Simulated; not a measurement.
# CoSi4N: from a guess to a relaxed structure, part 2 of 3

Where does this trial cell of CoSi4N go when cell and atoms are let free?

DFT PBE, scalar-relativistic, plane waves, PAW. The steps go on from the part before.

**3. Rough relaxation on the coarse mesh**

Input file input.yaml:

```yaml
crystal:
  lattice:
    - [5.28272009, 0.0, 0.0]
    - [-2.64136005, 4.5749698, 0.0]
    - [0.0, 0.0, 3.78717113]
  atoms:
    - { symbol: Co, position: [0.33333333, 0.66666667, 0.5], spin: 3.0 }
    - { symbol: Si, position: [0.89475107, 0.10524893, 0.5] }
    - { symbol: Si, position: [0.89475107, 0.78950215, 0.5] }
    - { symbol: Si, position: [0.21049785, 0.10524893, 0.5] }
    - { symbol: Si, position: [0.33333333, 0.66666667, 0.0] }
    - { symbol: "N", position: [0.66666667, 0.33333333, 0.5] }
basis:
  ecutwfc: 420
kpoints:
  mp_grid: { grid: [6, 6, 4] }
hamiltonian:
  xc: pbe
scf:
  occupations: { method: gaussian, width: 0.1 }
  lower_state_search: "off"
output:
  forces: true
  stress: true
  eigenvalues: true
  populations: true
magnetization:
  spin_polarized: true
relax:
  adjacent_minimum: "off"
  f_tol: 0.04
  max_steps: 70
  cell: { stress_tol: 0.4 }
```

The run is started by

```sh
> dft run input.yaml --threads 1 --pin off --max-ram 2560MiB --backend cpu --events-out ev --progress --plain --runs-dir out
```

Standard output:

```text
Warning: RAYON_NUM_THREADS=1 ignored (pool sized by the plan → 1); use --threads N
Engine: dft, x86_64-unknown-linux-gnu
Pseudopotentials: kind: paw
Pseudopotential: Co, paw, valence charge 17, recommended cutoff 420 eV (normal), Co.paw
Pseudopotential: Si, paw, valence charge 4, recommended cutoff 420 eV (normal), Si.paw
Pseudopotential: N, paw, valence charge 5, recommended cutoff 420 eV (normal), N.paw
Functional definition: PBE
  parameter kappa = 0.804
  parameter beta = 0.06672455060314922
  exchange = pbe_x(kappa = kappa, mu = beta*pi^2/3)
  correlation = pbe_c(beta = beta)
Crystal: 6 atoms, lattice volume = 91.529 Å³
Basis set: ecut = 420 eV, 1783 PW (Γ), exchange–correlation on 72×72×54 points (8 copies of the dense FFT grid, shifted against one another)
Bands: 27, of which v1, the nominal top of the filled ones, is band 19 counted from 1 (18 counted from 0)
Symmetry: 12 space group operations
Space group: P-6m2 (ITA 187), of the structure as read, at distance tolerance 4.5e-5 Å
Magnetic group: BNS 187.209 (UNI 1439), of the structure as read, at distance tolerance 4.5e-5 Å
k-points: 21 of 144 (time reversal used)
Non-local potential: Co, projectors of the file, l = 0: 3, l = 1: 2, l = 2: 3, l = 3: 1
Non-local potential: Si, projectors of the file, l = 0: 2, l = 1: 2, l = 2: 2
Non-local potential: N, projectors of the file, l = 0: 2, l = 1: 2, l = 2: 1
PAW form: soft (Blöchl's): semilocal exchange-correlation on the pseudo side does not see the compensation charge
PAW one-centre angular grid: Co, 590 points (default); XC on 64 Gauss nodes
PAW one-centre angular grid: Si, 110 points (default); XC on 64 Gauss nodes
PAW one-centre angular grid: N, 110 points (default); XC on 64 Gauss nodes
Initial density: superposition of atomic densities (chi_scale 0.1, normalization cell, long waves kept (reshape's long-wave potential 0.10 eV rms))
Starting moments: Σ|m| = 3 μB on 1 of 6 sites
Initial wavefunctions: pseudopotential atomic-orbital guess
Functional: x = pbe(κ = 0.804, μ = 0.2195149727645171), c = pbe(β = 0.06672455060314922)
SCF iter   1: F=—  HF=-8045.713962 eV  |F-HF|=—  |Δ(HF+E_count)|=         —  Δρ=2.65e-1 (↑6.59e-2 ↓2.65e-1)  dr2=8.75e1  dr2_m=1.34e1  M=0.216 μB ∫|m|=0.392 μB  β_m=0.30  ethr=3.10e-3  ⟨swp⟩=7.7  Hψ=6669  notcnv=0
preconditioner: auto → Kerker (q_TF=auto, 2.356 Å⁻¹)  [metal: Δε(μ)=0.078 eV  Ē_g=9.643 eV  σ=0.100 eV  W_gap=0.41  n_scr=20 (ndim 8)  ℏωp=21.3 eV  f_vac=0.000  D(μ)=2.10/eV (n_scr^D=8)]
spin=Collinear: Kerker preconditioning applied to the charge; magnetization (m = ρ↑ − ρ↓) channel mixes plain (no charge-response kernel on spin).
SCF iter   2: F=—  HF=-8037.699855 eV  |F-HF|=—  |Δ(HF+E_count)|=    8.01e0  Δρ=1.51e-1 (↑1.51e-1 ↓6.98e-2)  dr2=2.75e1  dr2_m=2.35e0  M=1.612 μB ∫|m|=2.284 μB  β_m=0.30  ethr=3.10e-3  ⟨swp⟩=4.0  Hψ=3253  notcnv=0  defer=86
SCF iter   3: F=—  HF=-8035.461218 eV  |F-HF|=—  |Δ(HF+E_count)|=    2.24e0  Δρ=1.51e-1 (↑6.83e-2 ↓1.51e-1)  dr2=1.39e1  dr2_m=9.18e0  M=0.432 μB ∫|m|=0.979 μB  β_m=0.30  ethr=3.10e-3  ⟨swp⟩=3.1  Hψ=2845  notcnv=0  defer=88
SCF iter   4: F=—  HF=-8033.334147 eV  |F-HF|=—  |Δ(HF+E_count)|=    2.13e0  Δρ=1.10e-1 (↑1.10e-1 ↓2.33e-2)  dr2=7.89e0  dr2_m=2.51e0  M=1.483 μB ∫|m|=2.148 μB  β_m=0.30  ethr=3.10e-3  ⟨swp⟩=3.1  Hψ=2590  notcnv=0  defer=98
SCF iter   5: F=—  HF=-8032.783891 eV  |F-HF|=—  |Δ(HF+E_count)|=   5.50e-1  Δρ=8.45e-2 (↑8.45e-2 ↓6.37e-2)  dr2=4.66e-1  dr2_m=4.56e0  M=1.012 μB ∫|m|=1.708 μB  β_m=0.30  ethr=3.10e-3  ⟨swp⟩=2.6  Hψ=2153  notcnv=0  defer=90
Mixer restart at iter 5: flushing history
spin-set hold released at iteration 5 (the charge has settled, or the pull on large starting moments outlasts its swing): the magnetisation degrees of freedom join the quasi-Newton model from the next iteration; the mixer history was flushed
SCF iter   6: F=—  HF=-8033.126776 eV  |F-HF|=—  |Δ(HF+E_count)|=   3.43e-1  Δρ=8.31e-2 (↑6.09e-2 ↓8.31e-2)  dr2=8.09e-1  dr2_m=4.32e0  M=0.538 μB ∫|m|=1.318 μB  β_m=0.65  ethr=1.23e-3  ⟨swp⟩=2.0  Hψ=1377  notcnv=0  defer=90
SCF iter   7: F=—  HF=-8033.759836 eV  |F-HF|=—  |Δ(HF+E_count)|=   6.33e-1  Δρ=6.91e-2 (↑6.91e-2 ↓1.64e-2)  dr2=4.48e0  dr2_m=6.51e-1  M=0.696 μB ∫|m|=1.312 μB  β_m=0.53  ethr=1.23e-3  ⟨swp⟩=2.7  Hψ=2147  notcnv=0  defer=92
SCF iter   8: F=—  HF=-8033.810046 eV  |F-HF|=—  |Δ(HF+E_count)|=   5.02e-2  Δρ=1.73e-2 (↑7.65e-3 ↓1.73e-2)  dr2=2.89e-1  dr2_m=9.70e-2  M=0.013 μB ∫|m|=0.402 μB  β_m=0.59  ethr=1.23e-3  ⟨swp⟩=2.6  Hψ=2148  notcnv=0  defer=93
SCF iter   9: F=—  HF=-8033.798888 eV  |F-HF|=—  |Δ(HF+E_count)|=   1.12e-2  Δρ=2.97e-3 (↑2.91e-3 ↓2.97e-3)  dr2=9.63e-3  dr2_m=4.70e-3  M=-0.035 μB ∫|m|=0.180 μB  β_m=0.71  ethr=7.61e-4  ⟨swp⟩=2.2  Hψ=1626  notcnv=0  defer=85
SCF iter  10: F=—  HF=-8033.806419 eV  |F-HF|=—  |Δ(HF+E_count)|=   7.53e-3  Δρ=2.38e-3 (↑1.32e-3 ↓2.38e-3)  dr2=4.61e-3  dr2_m=2.44e-3  M=-0.007 μB ∫|m|=0.114 μB  β_m=0.84  ethr=2.53e-5  ⟨swp⟩=2.2  Hψ=1821  notcnv=0  defer=85
SCF iter  11: F=—  HF=-8033.809318 eV  |F-HF|=—  |Δ(HF+E_count)|=   2.90e-3  Δρ=1.06e-3 (↑2.34e-4 ↓1.06e-3)  dr2=1.24e-3  dr2_m=2.21e-4  M=0.003 μB ∫|m|=0.027 μB  β_m=0.92  ethr=1.21e-5  ⟨swp⟩=2.0  Hψ=1584  notcnv=0  defer=85
SCF iter  12: F=—  HF=-8033.809486 eV  |F-HF|=—  |Δ(HF+E_count)|=   1.68e-4  Δρ=2.49e-4 (↑2.49e-4 ↓1.84e-4)  dr2=6.16e-5  dr2_m=2.87e-5  M=0.002 μB ∫|m|=0.007 μB  β_m=0.96  ethr=3.26e-6  ⟨swp⟩=1.9  Hψ=1220  notcnv=0  defer=85
SCF iter  13: F=—  HF=-8033.809458 eV  |F-HF|=—  |Δ(HF+E_count)|=   2.87e-5  Δρ=2.45e-4 (↑4.05e-5 ↓2.45e-4)  dr2=4.80e-5  dr2_m=1.26e-5  M=-0.000 μB ∫|m|=0.004 μB  β_m=0.98  ethr=1.62e-7  ⟨swp⟩=2.1  Hψ=1635  notcnv=0  defer=86
SCF iter  14: F=—  HF=-8033.809459 eV  |F-HF|=—  |Δ(HF+E_count)|=   1.07e-6  Δρ=1.25e-4 (↑1.25e-4 ↓3.02e-5)  dr2=9.32e-6  dr2_m=4.52e-6  M=-0.000 μB ∫|m|=0.003 μB  β_m=0.99  ethr=1.26e-7  ⟨swp⟩=1.9  Hψ=1192  notcnv=0  defer=86
SCF iter  15: F=—  HF=-8033.809460 eV  |F-HF|=—  |Δ(HF+E_count)|=   8.67e-7  Δρ=2.70e-5 (↑1.35e-5 ↓2.70e-5)  dr2=1.54e-6  dr2_m=9.87e-8  M=0.000 μB ∫|m|=0.000 μB  β_m=0.99  ethr=2.45e-8  ⟨swp⟩=1.5  Hψ=1198  notcnv=0  defer=86
SCF iter  16: F=—  HF=-8033.809460 eV  |F-HF|=—  |Δ(HF+E_count)|=  3.40e-10  Δρ=8.42e-6 (↑8.36e-6 ↓8.42e-6)  dr2=2.31e-7  dr2_m=4.09e-9  M=-0.000 μB ∫|m|=0.000 μB  β_m=0.99  ethr=4.04e-9  ⟨swp⟩=1.2  Hψ=1048  notcnv=0  defer=86
iter 17 did not close the SCF: its close was put off for a magnetic moment that had not settled (scf_convergence_deferred on its scf_iter line)
SCF iter  17: F=-8033.809460 eV  HF=-8033.809460 eV  |F-HF|=3.65e-8  |Δ(HF+E_count)|=   6.19e-9  Δρ=3.99e-6 (↑3.99e-6 ↓3.41e-6)  dr2=3.91e-8  dr2_m=4.21e-10  M=-0.000 μB ∫|m|=0.000 μB  β_m=0.94  ethr=2.63e-10  ⟨swp⟩=12.0  Hψ=5508  notcnv=0
iter 18 did not close the SCF: its close was put off for a magnetic moment that had not settled (scf_convergence_deferred on its scf_iter line)
SCF iter  18: F=-8033.809460 eV  HF=-8033.809460 eV  |F-HF|=1.74e-9  |Δ(HF+E_count)|=   1.69e-9  Δρ=8.89e-7 (↑8.89e-7 ↓6.26e-7)  dr2=2.28e-9  dr2_m=1.25e-10  M=-0.000 μB ∫|m|=0.000 μB  β_m=0.86  ethr=1.03e-10  ⟨swp⟩=2.0  Hψ=3180  notcnv=0
iter 19 did not close the SCF: its close was put off for a magnetic moment that had not settled (scf_convergence_deferred on its scf_iter line)
SCF iter  19: F=-8033.809460 eV  HF=-8033.809460 eV  |F-HF|=6.41e-10  |Δ(HF+E_count)|=  5.46e-12  Δρ=7.25e-7 (↑3.73e-7 ↓7.25e-7)  dr2=7.64e-10  dr2_m=3.83e-11  M=-0.000 μB ∫|m|=0.000 μB  β_m=0.80  ethr=6.00e-12  ⟨swp⟩=1.0  Hψ=2772  notcnv=0
SCF iter  20: F=-8033.809460 eV  HF=-8033.809460 eV  |F-HF|=3.64e-12  |Δ(HF+E_count)|=  1.00e-11  Δρ=9.90e-8 (↑9.90e-8 ↓8.23e-8)  dr2=1.28e-11  dr2_m=5.35e-12  M=-0.000 μB ∫|m|=0.000 μB  ethr=2.01e-12  ⟨swp⟩=1.0  Hψ=2634  notcnv=0
WARN: the starting moments were not kept: the SCF closed with an absolute magnetisation of 5.3e-6 μB, where they sum to 3 μB in size (1 site). That is at most 0.1 of that sum. Measured as dr2_m measures the in/out step, that magnetisation stands 7.6e-12 eV from none, at or under the dr2_threshold of 1.0e-7 eV: it is no larger than a step whose dr2_m would equal this threshold. The system may hold no moment; this SCF shows only that its start led to no more than that. To try another start: raise the starting moments (crystal.atoms[].spin, magnetization.per_species, magnetization.initial_magnetization, or on a non-collinear deck that types none of these the spinor_matrix: blocks that start its atoms; where the total moment is fixed, keep their sum and leave initial_magnetization as it is; typed ones take the place of any that the run laid by itself, positive ones on a crystal's lanthanoids without a Hubbard term where scf.initial_density.shell_occupations: [] is typed) or, if the notice of its spin-set hold's release reads "site moments contracting" or "site moments show no strong build", lengthen the hold (scf.mixing.spin_hold: { on: { confirm: 4 } }). Each may lead to a state that holds a moment. A second SCF, from the converged charge density, with the starting moments and any scf.initial_density.shell_occupations laid on it anew, would have followed, and was not run: the deck does not ask for one (magnetization.retry_lost_moments is false, the default). To let it run, set magnetization.retry_lost_moments: true and run the deck again, where that key's refused combinations let it; where memory then withholds it, that run's warning says so.
SCF 1 converged in 20 iterations: F = -8033.809460 eV  dr2 = 1.28e-11
relax step   1: F+E_penalty+E_count = -8033.80945963 eV  Δ(F+E_penalty+E_count) = +0.000e0 eV  max|allowed force component| = 4.013e1 eV/Å  Δτ_max = 0.0000 Å  P = +60.059 GPa  Ω = 91.529 Å³  (20 SCF iters, dr2 threshold 1.00e-7 eV, accepted)
[... from here on, the SCF cycles and remarks between the steps are left out ...]
relax step   2: F+E_penalty+E_count = -8047.07968985 eV  Δ(F+E_penalty+E_count) = -1.327e1 eV  max|allowed force component| = 1.221e1 eV/Å  Δτ_max = 0.1765 Å  P = +15.851 GPa  Ω = 94.786 Å³  energy of the carried Pulay correction = -2.871e-3 eV  (12 SCF iters, dr2 threshold 6.00e-7 eV, accepted)
relax step   3: F+E_penalty+E_count = -8049.55357406 eV  Δ(F+E_penalty+E_count) = -2.474e0 eV  max|allowed force component| = 5.691e0 eV/Å  Δτ_max = 0.0875 Å  P = +9.099 GPa  Ω = 95.551 Å³  energy of the carried Pulay correction = -3.530e-3 eV  (11 SCF iters, dr2 threshold 6.00e-7 eV, accepted)
relax step   4: F+E_penalty+E_count = -8050.21923120 eV  Δ(F+E_penalty+E_count) = -6.657e-1 eV  max|allowed force component| = 1.346e0 eV/Å  Δτ_max = 0.0625 Å  P = +6.229 GPa  Ω = 97.328 Å³  energy of the carried Pulay correction = -5.042e-3 eV  (13 SCF iters, dr2 threshold 6.00e-7 eV, accepted)
relax step   5: F+E_penalty+E_count = -8050.35028310 eV  Δ(F+E_penalty+E_count) = -1.311e-1 eV  max|allowed force component| = 5.525e-1 eV/Å  Δτ_max = 0.0144 Å  P = +2.012 GPa  Ω = 100.653 Å³  energy of the carried Pulay correction = -7.797e-3 eV  (11 SCF iters, dr2 threshold 6.00e-7 eV, accepted)
relax step   6: F+E_penalty+E_count = -8050.38760122 eV  Δ(F+E_penalty+E_count) = -3.732e-2 eV  max|allowed force component| = 1.519e-1 eV/Å  Δτ_max = 0.0106 Å  P = +0.338 GPa  Ω = 102.083 Å³  energy of the carried Pulay correction = -8.953e-3 eV  (11 SCF iters, dr2 threshold 6.00e-7 eV, accepted)
relax step   7: F+E_penalty+E_count = -8050.39184268 eV  Δ(F+E_penalty+E_count) = -4.241e-3 eV  max|allowed force component| = 1.885e-3 eV/Å  Δτ_max = 0.0049 Å  P = -0.055 GPa  Ω = 102.433 Å³  energy of the carried Pulay correction = -9.233e-3 eV  (9 SCF iters, dr2 threshold 6.00e-7 eV, accepted)
relax step   8: F+E_penalty+E_count = -8050.43422961 eV  Δ(F+E_penalty+E_count) = -4.239e-2 eV  max|allowed force component| = 1.579e-4 eV/Å  Δτ_max = 0.0000 Å  P = +0.541 GPa  Ω = 102.433 Å³  stress off target by 1.23e0 GPa  SCF on the basis re-selected at this cell (its energy is not comparable with the rows above)  (9 SCF iters)
relax step   9: F+E_penalty+E_count = -8050.43618809 eV  Δ(F+E_penalty+E_count) = -1.958e-3 eV  max|allowed force component| = 8.360e-3 eV/Å  Δτ_max = 0.0001 Å  P = +0.121 GPa  Ω = 103.007 Å³  energy of the carried Pulay correction = -4.578e-4 eV  (9 SCF iters, dr2 threshold 6.00e-7 eV, accepted)
relax step  10: F+E_penalty+E_count = -8050.43666912 eV  Δ(F+E_penalty+E_count) = -4.810e-4 eV  max|allowed force component| = 8.433e-3 eV/Å  Δτ_max = 0.0000 Å  P = +0.123 GPa  Ω = 103.007 Å³  stress off target by 2.04e-1 GPa  SCF on the basis re-selected at this cell (its energy is not comparable with the rows above)  (6 SCF iters)
basis re-selected at this cell: Δ(F+E_penalty+E_count) = -4.810e-4 eV, ΔP = +0.001 GPa vs the last step (what re-selecting the basis moved, of the pressure what is left beyond the Pulay correction that the steps carried, after the strain that the cell walked since its last selection, with what the two solves' SCF thresholds leave and, on support functions, any second-order correction that the steps lacked; it is no measure of the basis error at this ecutwfc). This SCF's stress stands 2.04e-1 GPa from its target on what of the cell is left free (relax.cell.stress_tol is 4.00e-1 GPa) and its largest allowed force component is 8.43e-3 eV/Å (relax.f_tol is 4.00e-2 eV/Å): within both
SCF converged after 6 iterations
Magnetization: -0.0000 μB (19.0000 up, 19.0000 down)
Absolute magnetization: 0.0000 μB (∫|ρ↑−ρ↓|, with the PAW one-centre terms)
Spin contamination: 0.0000 ħ² per cell (⟨S²⟩ above its minimum at these occupations)
Per-site moments (μB) at R_I (Å): [(-3.839475194249495e-6, 0.8840772089792567), (-3.01732606904945e-8, 0.7118336253289619), (-3.0173260687336656e-8, 0.7118336253289623), (-3.01732606967382e-8, 0.7118336253289623), (2.1693424254758685e-7, 0.8840772089792567), (2.0119537895223192e-7, 0.7118336253289619)]
Free energy (F): -8050.436669 eV
Harris-Foulkes:  -8050.436669 eV  (|F-HF|=5.67e-10)
Internal energy: -8050.424099 eV  (E = F + TS)
E sigma→0 (E₀):  -8050.430384 eV
Entropy (-TS):   -0.012570 eV (-2.095 meV/atom)
Fermi energy:    7.822191 eV
--- Per-component energies (eV) ---
  E_band       = -410.102748
  E_kinetic    = 753.670020
  E_local      = -5464.195406  (includes V_loc(G=0)·N_el)
  E_nonlocal   = 602.372928
  E_hartree    = 2343.883408
  E_xc         = -440.266349
  E_vxc        = -469.051358  (∫ρ·V_xc dr)
  E_paw        = -3694.312734  (= ΣΔE_a)
  E_vpaw       = -520.661207  (= ΣTr[D̂ρ^β])
  E_aug_tail   = 0.000192  (compensation charges beyond the density's cutoff)
  E_ewald      = -2151.576158
  E_smearing   = -0.012570  (= −TS)
  E_closure    = -0.000000  (closes the sum)
  Σ components = -8050.436669   (vs F -8050.436669, Δ=0.00e0)
--- Forces (eV/Å), atoms counted from 1 ---
  atom   1  Co     0.00000000     0.00000000    -0.00000000
  atom   2  Si     0.00730327    -0.00421654     0.00000000
  atom   3  Si    -0.00000000     0.00843309     0.00000000
  atom   4  Si    -0.00730327    -0.00421654    -0.00000000
  atom   5  Si    -0.00000000     0.00000000    -0.00000000
  atom   6  N      0.00000000    -0.00000000     0.00000000
  max |Σ_I F_I| component: 7.17e-17 eV/Å
--- Stress (GPa, compression-positive) ---
        0.082019      -0.000000      -0.000000
       -0.000000       0.082019      -0.000000
        0.000000      -0.000000       0.203621
  P = ⅓ Tr σ = 0.1226 GPa (1.226 kbar)
--- Band table (eV; the first three rows and the last of 42) ---
  k-point 0 ↑: bands = ["-87.1920", "-50.7380", "-50.3844", "-50.3844", "-10.0293", "-3.2040", "-1.2424", "-1.2424", "0.0678", "2.4295", "2.4295", "2.4642", "5.5993", "5.7017", "5.7017", "6.2125", "6.3717", "6.3717", "8.3082", "8.3082", "8.9020", "9.0800", "10.0791", "10.0791", "10.4510", "11.0868", "11.0868"]
[... 3 lines left out ...]
--- Relaxed structure (8 steps of the walk, 8 accepted, 2 SCFs on fresh bases) ---
  F+E_penalty+E_count = -8050.43666912 eV   max|allowed force component| = 8.433e-3 eV/Å   (the final SCF, on the basis selected at the relaxed cell)
  cell:  # Å, volume = 103.0071 Å³
    - [5.267689719983817, 2.8785379462890366e-9, -1.2608286399585004e-17]
    - [-2.633844862484796, 4.561953115320853, 6.304143205759266e-18]
    - [-9.03885449781201e-18, 4.10009732717373e-33, 4.2864349526267]
  atoms:
    - { symbol: Co, position: [0.33333333333333337, 0.6666666666666667, 0.49999999999999994] }
    - { symbol: Si, position: [0.8558024632605508, 0.14419753673944918, 0.49999999999999994] }
    - { symbol: Si, position: [0.8558024632605508, 0.7116049265211017, 0.49999999999999994] }
    - { symbol: Si, position: [0.28839507347889826, 0.14419753673944918, 0.49999999999999994] }
    - { symbol: Si, position: [0.33333333333333337, 0.6666666666666667, 2.525627901246596e-33] }
    - { symbol: N, position: [0.6666666666666666, 0.3333333333333333, 0.49999999999999994] }
--- Löwdin populations: 6 sites ---
  site symbol       q [e]    m [muB]
     0     Co     16.7154    -0.0000
     1     Si      3.5439     0.0000
     2     Si      3.5439     0.0000
     3     Si      3.5439     0.0000
     4     Si      4.1629     0.0000
     5      N      5.8871     0.0000
  spilling = 0.015866 (of n_electrons = 38.000000)
```

Wall time 1.7 min (1 thread of INTEL XEON PLATINUM 8581C at 2.10GHz (Emerald Rapids), shared host); peak memory 0.44 GiB.

Relaxation path:

```
step  energy from step 1 (eV/cell)  largest force component (eV/Å)  pressure (GPa)  volume (Å³)
   1                        0.0000                         40.1327           60.06        91.53
   2                      -13.2702                         12.2146           15.85        94.79
   3                      -15.7441                          5.6909            9.10        95.55
   4                      -16.4098                          1.3457            6.23        97.33
   5                      -16.5408                          0.5525            2.01       100.65
   6                      -16.5781                          0.1519            0.34       102.08
   7                      -16.5824                          0.0019           -0.05       102.43
   8                      -16.6248                          0.0002            0.54       102.43
   9                      -16.6267                          0.0084            0.12       103.01
  10                      -16.6272                          0.0084            0.12       103.01
```

Step 1 is the start. Steps 8, 10 each repeat the geometry before them on a plane-wave basis chosen anew, so the energy can jump there without any move.

|  | before | after | change |
| --- | --- | --- | --- |
| a (Å) | 5.283 | 5.268 | -0.3 % |
| b (Å) | 5.283 | 5.268 | -0.3 % |
| c (Å) | 3.787 | 4.286 | +13.2 % |
| volume (Å³/atom) | 15.25 | 17.17 | +12.5 % |
| shortest distance (Å) | 1.668 | 1.726 | +3.5 % |
| space group (0.01 Å) | P-6m2 | P-6m2 | same |

Forces and stress were held to the start's 12 operations: a distortion of lower symmetry was not tested.

By site:

| atom | Löwdin electrons |
| --- | --- |
| Co1 | 16.72 |
| Si2 | 3.54 |
| Si3 | 3.54 |
| Si4 | 3.54 |
| Si5 | 4.16 |
| N6 | 5.89 |

The Löwdin counts miss 0.60 of the 38 electrons, which the atomic orbitals do not span, so they are no charges.

[end of part 2 of 3]
